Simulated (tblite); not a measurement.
# GaH2SeF (SMILES [F][GaH][SeH]) at GFN2-xTB

What is the energy change on altering one bond length of GaH2SeF at GFN2-xTB? 

Program for the calculation: tblite 0.8.0.

16 further runs of the same task are left out: 16 set aside as unsound or not needed.

### 1 The structure to begin with

The species is GaH2SeF (5 atoms), meant as a singlet with charge 0. As SMILES, `[F][GaH][SeH]`. The shape comes from GFN2-xTB, which is rough for such elements, and wasn't checked as a minimum. This is one conformer, not always the lowest.

Bond lengths: F1–Ga2 1.750 Å, Ga2–Se3 2.322 Å, Ga2–H4 1.544 Å, Se3–H5 1.449 Å. Angles: F1–Ga2–Se3 116.3°, F1–Ga2–H4 109.1°, Se3–Ga2–H4 134.7°, Ga2–Se3–H5 94.1°.

### 2 Energy and gradient at GFN2-xTB

Input file calc.py:

```python
# GFN2-xTB energy and gradient
import json
import numpy as np
from tblite.interface import Calculator

symbols = ["F", "Ga", "Se", "H", "H"]
numbers = np.array([9, 31, 34, 1, 1])
positions = np.array([
    [-2.210760, -0.162070, -0.090510],
    [-0.476910, -0.380180, -0.003080],
    [0.814160, 1.528280, -0.289120],
    [-0.167990, -1.872540, 0.246650],
    [2.041500, 0.886520, 0.136060],
]) / 0.529177210903

tb = Calculator("GFN2-xTB", numbers, positions, charge=0, uhf=0)
tb.set("verbosity", 0)
tb.set("accuracy", 0.1)
tb.add("spin-polarization", 1.0)
wfn = tb.singlepoint()

print(f"Total energy: {wfn.get('energy') * 27.211386:.8f} eV")
eps = np.atleast_2d(wfn.get("orbital-energies")) * 27.211386
occ = np.atleast_2d(wfn.get("orbital-occupations"))
filled = occ.sum(axis=0) if eps.shape[0] == 1 else occ[0]
homo = np.nonzero(filled > 0.5)[0].max()
print("  MO   occupation   energy/eV")
for i in range(max(0, homo - 4), min(eps.shape[1], homo + 5)):
    print(f"{i + 1:4d} {filled[i]:10.4f} {eps[0, i]:12.4f}")
mu = wfn.get("dipole") * 2.541746
print(f"|mu|: {np.linalg.norm(mu):.4f} D, components " + " ".join(f"{c:.4f}" for c in mu))
q = wfn.get("charges")
g = wfn.get("gradient")
print("atom     charge      dE/dx        dE/dy        dE/dz   (Eh/bohr)")
for i, s in enumerate(symbols):
    print(f"{s:<2}{i + 1:<3} {q[i]:9.4f} {g[i, 0]:12.7f} {g[i, 1]:12.7f} {g[i, 2]:12.7f}")
print(f"gradient norm {np.linalg.norm(g):.6f} Eh/bohr")
out = {k: np.asarray(wfn.get(k)).tolist() for k in ("energy", "gradient", "charges", "dipole", "orbital-energies", "orbital-occupations")}
out.update(symbols=symbols, positions=(positions * 0.529177210903).tolist())
json.dump(out, open("results.json", "w"))
```

Launch:

```
$ python calc.py
```

Standard output:

```text
Total energy: -278.01641641 eV
  MO   occupation   energy/eV
   5     1.0000     -13.3663
   6     1.0000     -13.3402
   7     1.0000     -13.0630
   8     1.0000     -11.8770
   9     1.0000     -11.2781
  10     0.0000      -7.6273
  11     0.0000      -5.5407
  12     0.0000      -5.0633
  13     0.0000      -2.9270
|mu|: 3.3453 D, components 2.9197 -1.5484 0.5191
atom     charge      dE/dx        dE/dy        dE/dz   (Eh/bohr)
F 1     -0.2727    0.0004097    0.0000582    0.0002570
Ga2      0.1979   -0.0006891   -0.0004472   -0.0001937
Se3     -0.0922    0.0002441    0.0002031   -0.0002951
H 4      0.0023    0.0000697    0.0001003   -0.0000679
H 5      0.1647   -0.0000344    0.0000856    0.0002996
gradient norm 0.001120 Eh/bohr
```

It took 0.4 s on 1 thread of Intel Xeon at 2.50GHz (Skylake/Cascade Lake), shared host.

### 3 The distorted shape

Input file xtb_job.py:

```python
import json
import numpy as np
from ase import Atoms
from tblite.ase import TBLite
from ase.units import kcal, mol as mol_
from ase.units import Debye

system = Atoms(
    symbols=["F", "Ga", "Se", "H", "H"],
    positions=[
        [-2.856269, -1.116262, 0.052504],
        [-1.122419, -1.334372, 0.139934],
        [0.814160, 1.528280, -0.289120],
        [-0.813499, -2.826732, 0.389664],
        [2.041500, 0.886520, 0.136060],
    ],
)
start = system.get_positions()

system.calc = TBLite(
    method="GFN2-xTB",
    charge=0,
    multiplicity=1,
    accuracy=0.1,
    spin_polarization=1.0,
    verbosity=0,
)
print(f"Potential energy: {system.get_potential_energy() / (kcal / mol_):.6f} kcal/mol")
print(f"Dipole: {np.linalg.norm(system.get_dipole_moment()) / Debye:.4f} D")
for a, q in zip(system, system.get_charges()):
    print(f"{a.symbol}{a.index + 1} {q:+.4f}")
print("Forces (eV/angstrom):")
for a, F in zip(system, system.get_forces()):
    print(f"{a.symbol:<2} {F[0]:11.6f} {F[1]:11.6f} {F[2]:11.6f}")
json.dump(dict(energy=system.get_potential_energy(), forces=system.get_forces().tolist(), dipole=system.get_dipole_moment().tolist(), charges=system.get_charges().tolist(),
               symbols=system.get_chemical_symbols(), start=start.tolist(), final=system.positions.tolist()), open("results.json", "w"))
```

Launch:

```
$ python xtb_job.py
```

Standard output:

```text
Potential energy: -6370.154095 kcal/mol
Dipole: 4.0803 D
F1 -0.2749
Ga2 +0.3474
Se3 -0.2662
H4 +0.0445
H5 +0.1493
Forces (eV/angstrom):
F    -0.098215    0.000634   -0.003434
Ga    0.649807    1.872097   -0.293368
Se   -0.729282   -1.291598    0.212904
H     0.224565   -0.627915    0.107165
H    -0.046875    0.046783   -0.023267
```

Wall time 0.44 s (1 thread of Intel Xeon at 2.50GHz (Skylake/Cascade Lake), shared host).

### 4 What came out

Level: GFN2-xTB.

| quantity | value |
| --- | --- |
| first shape: total energy | -10.21691 Eh |
| first shape: dipole moment | 3.35 D |
| first shape: HOMO energy | -11.28 eV |
| first shape: LUMO energy | -7.63 eV |
| first shape: HOMO–LUMO gap | 3.65 eV |
| first shape: largest force on an atom | 0.043 eV/Å |
| distorted shape: total energy | -10.15149 Eh |
| distorted shape: dipole moment | 4.08 D |
| distorted shape: largest force on an atom | 2.003 eV/Å |
| energy change with the Ga2–Se3 bond stretched from 2.322 to 3.483 Å | 1.780 eV |

With the Ga2–Se3 bond stretched from 2.322 to 3.483 Å the energy rises by 1.78 eV (172 kJ/mol). Mulliken charges (first shape) run from -0.27 on F1 to +0.20 on Ga2.
